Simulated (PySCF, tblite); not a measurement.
**C₇H₁₁BO: geometry, infrared bands and NMR shifts**

Wanted: the infrared bands and NMR shifts of C₇H₁₁BO (`CB(C)c1ccc(C)o1`), by calculation.

Computed with tblite 0.8.0 and PySCF 2.14.0, with density-fitted response routines of our own, on a single molecule in the gas phase. Atoms count from 0, in the outputs and in this text.

## Step 1: The starting structure

20 atoms, charge 0, multiplicity 1; geometry from: force field or distance geometry start.

Bonds of the start (Å): C0–B1 1.59, B1–C2 1.59, B1–C3 1.57, C3–C4 1.40, C4–C5 1.39, C5–C6 1.39, C6–C7 1.49, C6–O8 1.31, O8–C3 1.32, C0–H9 1.14, C0–H10 1.10, C0–H11 1.10, C2–H12 1.12, C2–H13 1.11, C2–H14 1.12, C4–H15 1.08, C5–H16 1.09, C7–H17 1.12, C7–H18 1.10, C7–H19 1.11.

## Step 2: Geometry optimisation with GFN2-xTB

What the job is given:

```
{"job": {"kind": "relax", "xc": "GFN2-xTB", "basis": "xTB"}, "charge": 0, "multiplicity": 1}
C     -2.536800    -1.186600    -0.437300
B     -1.562000     0.064900    -0.381300
C     -2.234300     1.488300    -0.195000
C     -0.070100    -0.179800     0.046700
C      0.423500    -1.075200     0.996500
C      1.801100    -0.881100     0.965800
C      2.071200     0.106800     0.027500
C      3.386400     0.685900    -0.372600
O      0.929900     0.494400    -0.496400
H     -3.563500    -0.772800    -0.703700
H     -2.216300    -1.810900    -1.278600
H     -2.638700    -1.726300     0.515300
H     -2.929000     1.458300     0.682000
H     -1.466900     2.288100    -0.102800
H     -2.878000     1.663500    -1.091500
H     -0.149500    -1.761400     1.610000
H      2.520300    -1.410500     1.584800
H      3.346500     1.794900    -0.247500
H      3.581100     0.465000    -1.431200
H      4.180100     0.305200     0.306000
```

The run is started by

```
> OMP_NUM_THREADS=1 python probes_run.py task.json out
```

The driver reads the jobs from task.json and runs them one after another.

The program printed:

```text
step      E/eV     max force
  0    -703.74777    2.003
  1    -703.99691    1.295
  2    -704.09261    0.809
  3    -704.14485    0.454
  4    -704.15799    0.269
  5    -704.16592    0.192
  6    -704.17233    0.196
  7    -704.17837    0.208
  8    -704.18321    0.177
  9    -704.18701    0.132
 10    -704.19005    0.123
 11    -704.19304    0.156
 12    -704.19619    0.189
 13    -704.19943    0.152
 14    -704.20282    0.145
 15    -704.20678    0.159
 16    -704.21162    0.226
 17    -704.21689    0.208
 18    -704.22190    0.176
 19    -704.22605    0.133
 20    -704.22928    0.188
 21    -704.23214    0.175
 22    -704.23491    0.113
 23    -704.23775    0.113
 24    -704.24077    0.142
 25    -704.24381    0.166
 26    -704.24673    0.164
 27    -704.24965    0.172
 28    -704.25246    0.143
 29    -704.25495    0.114
 30    -704.25745    0.124
 31    -704.26072    0.156
 32    -704.26510    0.170
 33    -704.26982    0.168
 34    -704.27353    0.113
 35    -704.27591    0.116
 36    -704.27767    0.154
 37    -704.27995    0.141
 38    -704.28264    0.097
 39    -704.28432    0.090
 40    -704.28561    0.092
 41    -704.28743    0.097
 42    -704.28944    0.114
 43    -704.29167    0.112
 44    -704.29404    0.123
 45    -704.29689    0.126
 46    -704.30000    0.124
 47    -704.30270    0.099
 48    -704.30486    0.097
 49    -704.30677    0.105
 50    -704.30892    0.125
 51    -704.31158    0.152
 52    -704.31425    0.127
 53    -704.31668    0.129
 54    -704.31891    0.112
 55    -704.32141    0.132
 56    -704.32446    0.145
 57    -704.32981    0.158
 58    -704.33296    0.144
 59    -704.33638    0.124
 60    -704.33962    0.137
 61    -704.34318    0.145
 62    -704.34584    0.137
 63    -704.34750    0.084
 64    -704.34881    0.103
 65    -704.34971    0.085
 66    -704.35070    0.068
 67    -704.35138    0.051
 68    -704.35210    0.058
 69    -704.35278    0.060
 70    -704.35359    0.060
 71    -704.35437    0.056
 72    -704.35510    0.051
 73    -704.35577    0.055
 74    -704.35638    0.061
 75    -704.35694    0.067
 76    -704.35747    0.057
 77    -704.35795    0.045
 78    -704.35838    0.043
 79    -704.35875    0.035
 80    -704.35908    0.033
 81    -704.35935    0.033
 82    -704.35953    0.028
 83    -704.35967    0.033
 84    -704.35981    0.032
 85    -704.35998    0.030
 86    -704.36015    0.036
 87    -704.36031    0.032
 88    -704.36044    0.027
 89    -704.36053    0.025
 90    -704.36060    0.021
 91    -704.36065    0.019
 92    -704.36070    0.017
 93    -704.36077    0.019
 94    -704.36084    0.020
 95    -704.36093    0.020
 96    -704.36103    0.024
 97    -704.36116    0.024
 98    -704.36130    0.022
 99    -704.36141    0.023
100    -704.36150    0.022
101    -704.36158    0.022
102    -704.36167    0.019
103    -704.36174    0.016
104    -704.36179    0.014
105    -704.36184    0.016
106    -704.36189    0.016
107    -704.36193    0.013
108    -704.36197    0.010
109    -704.36199    0.009
```

The steps of the relaxation: (not every step is listed)

```csv
step,energy from step 0 (eV),largest force (eV/Å)
0,0.0000,2.0026
1,-0.2491,1.2950
2,-0.3448,0.8086
3,-0.3971,0.4541
4,-0.4102,0.2690
5,-0.4182,0.1923
6,-0.4246,0.1955
7,-0.4306,0.2084
8,-0.4354,0.1770
17,-0.4691,0.2083
26,-0.4990,0.1636
35,-0.5281,0.1165
44,-0.5463,0.1231
53,-0.5689,0.1292
62,-0.5981,0.1368
71,-0.6066,0.0562
80,-0.6113,0.0333
89,-0.6128,0.0253
98,-0.6135,0.0225
104,-0.6140,0.0136
105,-0.6141,0.0160
106,-0.6141,0.0164
107,-0.6142,0.0127
108,-0.6142,0.0103
109,-0.6142,0.0088
```

Distances of close pairs at the start and the end, largest changes first:

```csv
bond,before (Å),after (Å),change (Å)
C0–H9,1.139,1.087,-0.051
C3–O8,1.323,1.369,+0.046
B1–C3,1.571,1.534,-0.038
C2–H12,1.119,1.090,-0.029
C7–H17,1.117,1.088,-0.029
C2–H14,1.117,1.089,-0.029
C2–H13,1.112,1.087,-0.025
C7–H19,1.111,1.086,-0.025
```

The next job starts from the end point, and lists it.

## Step 3: Vibrational analysis with GFN2-xTB

What the job is given:

```
{"job": {"kind": "ir", "xc": "GFN2-xTB", "basis": "xTB"}, "charge": 0, "multiplicity": 1}
C     -2.698552    -1.079919     0.068654
B     -1.606775     0.037704    -0.170753
C     -2.022960     1.466486    -0.698021
C     -0.130927    -0.280031     0.099103
C      0.492885    -1.418565     0.574170
C      1.871933    -1.157852     0.620451
C      2.027029     0.129088     0.172789
C      3.249779     0.955558    -0.011293
O      0.839832     0.655209    -0.139221
H     -3.706909    -0.682844     0.154892
H     -2.703507    -1.764456    -0.779774
H     -2.500152    -1.687231     0.948358
H     -2.544268     2.010395     0.090307
H     -1.179618     2.077815    -1.008374
H     -2.722582     1.405638    -1.530188
H      0.006822    -2.331318     0.853954
H      2.650985    -1.820249     0.940377
H      3.041176     1.991681     0.246919
H      3.578014     0.925824    -1.051015
H      4.052648     0.577747     0.615630
```

The program printed:

```text
mode    cm-1     km/mol
  1      28.4      0.42
  2      36.2      0.16
  3      60.2      0.04
  4      77.3      2.48
  5     116.5      0.84
  6     122.4      0.25
  7     251.5      0.12
  8     258.6      1.27
  9     289.0      1.71
 10     371.9      1.19
 11     409.0      1.19
 12     513.0      2.03
 13     601.9      0.69
 14     636.1      1.36
 15     673.3      3.16
 16     731.9      4.30
 17     818.7     11.04
 18     820.1     12.31
 19     848.9      1.27
 20     858.3     13.54
 21     875.5    128.34
 22     922.5     11.05
 23     985.9     15.68
 24     991.1      5.18
 25    1031.5     12.11
 26    1052.2     32.71
 27    1079.5     51.78
 28    1146.9    126.57
 29    1168.6     17.82
 30    1249.8    223.39
 31    1274.3     47.69
 32    1379.3     16.58
 33    1385.1     23.43
 34    1390.1     17.65
 35    1395.3      0.59
 36    1455.2    126.60
 37    1467.3     87.59
 38    1473.8     80.25
 39    1488.6      1.53
 40    1490.9      0.54
 41    1493.8      5.30
 42    1501.3      1.16
 43    1571.5     31.69
 44    2992.0     20.07
 45    2996.5     14.32
 46    3001.3     44.31
 47    3019.7     24.81
 48    3034.2     14.47
 49    3035.2     47.96
 50    3041.3     23.69
 51    3045.3     37.53
 52    3052.5     15.66
 53    3169.5     20.44
 54    3180.7     29.90
```

Which atoms move in the most intense modes:

```csv
cm⁻¹,km/mol,atoms
876,128.3,"B1 25 %, H10 15 %, H14 14 %, H12 10 %"
1080,51.8,"B1 21 %, O8 15 %, H16 14 %, C3 11 %"
1147,126.6,B1 56 %
1250,223.4,"C3 36 %, B1 27 %"
1455,126.6,"H17 26 %, H19 22 %, C3 15 %, C6 11 %"
1467,87.6,"H19 31 %, H18 18 %, C3 13 %, C6 11 %"
1474,80.2,"H18 35 %, H17 26 %, H19 12 %, C3 11 %"
3035,48.0,"H11 72 %, H9 18 %"
```

## Step 4: Shielding tensors: PBE0/pcSseg-1

The job, as its differences from that of step 3:

```diff
@@ -1,2 +1,2 @@
-{"job": {"kind": "ir", "xc": "GFN2-xTB", "basis": "xTB"}, "charge": 0, "multiplicity": 1}
+{"job": {"kind": "nmr", "xc": "PBE0", "basis": "pcSseg-1"}, "charge": 0, "multiplicity": 1}
 C     -2.698552    -1.079919     0.068654
```

Method: GIAO PBE0/pcSseg-1 NMR shielding, non-relativistic, gas phase.

The program printed:

```text
coarse grid: 16600 points
cycle   1  E = -372.8078508874  dE =  1.336e+00  |g| = 6.113e-01  |ddm| = 4.002e+00
cycle   2  E = -372.7722469249  dE =  3.560e-02  |g| = 7.541e-01  |ddm| = 1.160e+00
cycle   3  E = -372.8956307132  dE = -1.234e-01  |g| = 1.524e-01  |ddm| = 6.799e-01
cycle   4  E = -372.9003750658  dE = -4.744e-03  |g| = 4.536e-02  |ddm| = 1.442e-01
cycle   5  E = -372.9008048003  dE = -4.297e-04  |g| = 1.487e-02  |ddm| = 5.008e-02
cycle   6  E = -372.9008585731  dE = -5.377e-05  |g| = 4.488e-03  |ddm| = 1.787e-02
cycle   7  E = -372.9008630863  dE = -4.513e-06  |g| = 1.565e-03  |ddm| = 4.572e-03
final grid: 159968 points
cycle   8  E = -372.9611476127  dE = -3.921e-05  |g| = 1.190e-02  |ddm| = 3.555e-02
cycle   9  E = -372.9611154061  dE =  3.221e-05  |g| = 1.772e-02  |ddm| = 1.917e-02
cycle  10  E = -372.9611759780  dE = -6.057e-05  |g| = 2.963e-03  |ddm| = 1.253e-02
cycle  11  E = -372.9611779840  dE = -2.006e-06  |g| = 2.876e-04  |ddm| = 2.770e-03
cycle  12  E = -372.9611779980  dE = -1.395e-08  |g| = 1.572e-04  |ddm| = 3.471e-04
cycle  13  E = -372.9611780043  dE = -6.302e-09  |g| = 2.043e-05  |ddm| = 1.503e-04
cycle  14  E = -372.9611780044  dE = -8.652e-11  |g| = 9.800e-06  |ddm| = 2.735e-05
converged SCF energy = -372.9611780044

GIAO shielding tensors (ppm)
atom      isotropic    diamagn.    paramagn.     s11        s22        s33       span
  0 C      178.486     253.094     -74.607    163.545    181.692    190.222     26.677
  1 B       35.951     189.113    -153.161    -29.564     17.203    120.214    149.778
  2 C      177.384     253.663     -76.280    157.210    185.133    189.808     32.598
  3 C       16.369     254.526    -238.158    -65.027     19.322     94.811    159.838
  4 C       50.565     257.052    -206.487    -44.392     38.363    157.723    202.114
  5 C       70.608     257.655    -187.047    -11.911     71.055    152.680    164.592
  6 C       20.782     258.797    -238.015    -61.312     25.521     98.136    159.448
  7 C      170.128     244.999     -74.872    158.388    161.743    190.252     31.864
  8 O        6.620     402.251    -395.630   -143.350    -72.621    235.832    379.182
  9 H       30.795      29.447       1.348     26.432     30.098     35.855      9.423
 10 H       31.006      30.552       0.454     26.994     29.301     36.723      9.729
 11 H       30.613      32.049      -1.437     25.589     30.291     35.958     10.369
 12 H       31.103      30.314       0.789     27.099     29.240     36.970      9.871
 13 H       29.986      33.699      -3.714     24.315     29.850     35.792     11.477
 14 H       30.940      30.036       0.904     26.755     29.717     36.349      9.594
 15 H       24.124      34.418     -10.294     21.847     22.971     27.553      5.706
 16 H       25.214      34.013      -8.799     22.810     25.521     27.313      4.503
 17 H       29.107      28.310       0.797     24.147     28.313     34.861     10.713
 18 H       29.068      27.077       1.991     25.362     26.327     35.514     10.152
 19 H       29.249      26.683       2.566     24.339     28.388     35.020     10.681
```

Wall time 1.9 min (1 thread of Intel Xeon at 2.50GHz, shared host); peak memory 0.93 GiB.

Shifts follow as δ = σ(reference) − σ, with reference shieldings (ppm) from runs at the same level and on the same kind of geometry: 1H TMS 31.72, 13C TMS 186.9, 17O H2O 336.1, 11B BF3·OEt2 100.1. The references are single molecules in the gas phase, so shifts against H2O, NH3, PH3, H3PO4 or CFCl3 are not on the usual liquid scales and can be off by tens of ppm. Atoms listed in one row are averaged.

```csv
atoms,environment,σ (ppm),δ (ppm),δ scaled to CDCl3
C3,substituted aromatic carbon next to the ring oxygen,16.4,170.6,164.5
C6,substituted aromatic carbon next to the ring oxygen,20.8,166.1,160.2
C4,aromatic CH,50.6,136.4,131.2
C5,aromatic CH,70.6,116.3,111.6
C7,methyl carbon on an aromatic ring,170.1,16.8,14.5
"C0, C2",methyl carbon bonded to B,177.9,9.0,6.9
H15,hydrogen on an aromatic CH,24.12,7.59,7.26
H16,hydrogen on an aromatic CH,25.21,6.50,6.24
"H17, H18, H19",hydrogen on a methyl carbon on an aromatic ring,29.14,2.58,2.53
"H9, H10, H11, H12, H13, H14",hydrogen on a methyl carbon bonded to B,30.74,0.98,1.03
B1,boron bonded to 3 C,36.0,64.1,–
O8,aromatic ring oxygen,6.6,329.5,–
```

The scaled column applies a straight-line fit of computed shieldings to shifts measured in CDCl3 (root-mean-square error 0.16 ppm for H, 1.9 ppm for C).

The run also stored atomic charges by several schemes (e):

```csv
atoms,Mulliken,IAO,Hirshfeld,ESP fit
"C0, C2",-0.52,-0.57,-0.20,-0.68
B1,0.43,0.27,0.17,0.70
C3,0.00,0.02,-0.03,-0.26
C4,-0.10,-0.17,-0.07,-0.14
C5,-0.16,-0.24,-0.10,-0.42
C6,0.07,0.21,0.09,0.48
C7,-0.14,-0.44,-0.11,-0.65
O8,-0.40,-0.23,-0.05,-0.17
```

Mayer bond orders: C0–B1 1.03, B1–C2 1.05, B1–C3 1.04, C3–C4 1.51, C4–C5 1.32, C5–C6 1.49, C6–C7 1.07, C6–O8 1.12, O8–C3 0.96.

Ring of atoms C3, C4, C5, C6, O8: NICS(0) -9.9, NICS(1) -10.0, NICS(1)zz -24.8 ppm (means of both faces).

## Step 5: What came out

| quantity | value |
| --- | --- |
| strongest single infrared mode (GFN2-xTB) | 1250 cm⁻¹, 223 km/mol |
| zero-point energy (GFN2-xTB) | 102.0 kcal/mol |
| 13C shifts against TMS (PBE0/pcSseg-1, means over atoms taken as alike) | 170.6, 166.1, 136.4, 116.3, 16.8, 9.0 ppm |
| 1H shifts against TMS (PBE0/pcSseg-1, means over atoms taken as alike) | 7.59, 6.50, 2.58, 0.98 ppm |
| 11B shifts against BF3·OEt2 (PBE0/pcSseg-1) | 64.1 ppm |
| 17O shifts against H2O (PBE0/pcSseg-1) | 329.5 ppm |

In words: The optimisation took 109 steps and gained 0.614 eV; among the close pairs (by a distance rule), C0–H9 changed most, from 1.139 to 1.087 Å. All 54 modes are real, so the xTB geometry is a minimum. Unscaled tight-binding wavenumbers are off by several per cent, some by more. Its intensities can rank the bands wrongly. At PBE0/pcSseg-1: Shielding is most anisotropic at O8 (span 379 ppm, paramagnetic term -396 ppm). NICS(1)zz of -25 ppm above the planar ring from C3 marks a diatropic (aromatic) ring current.
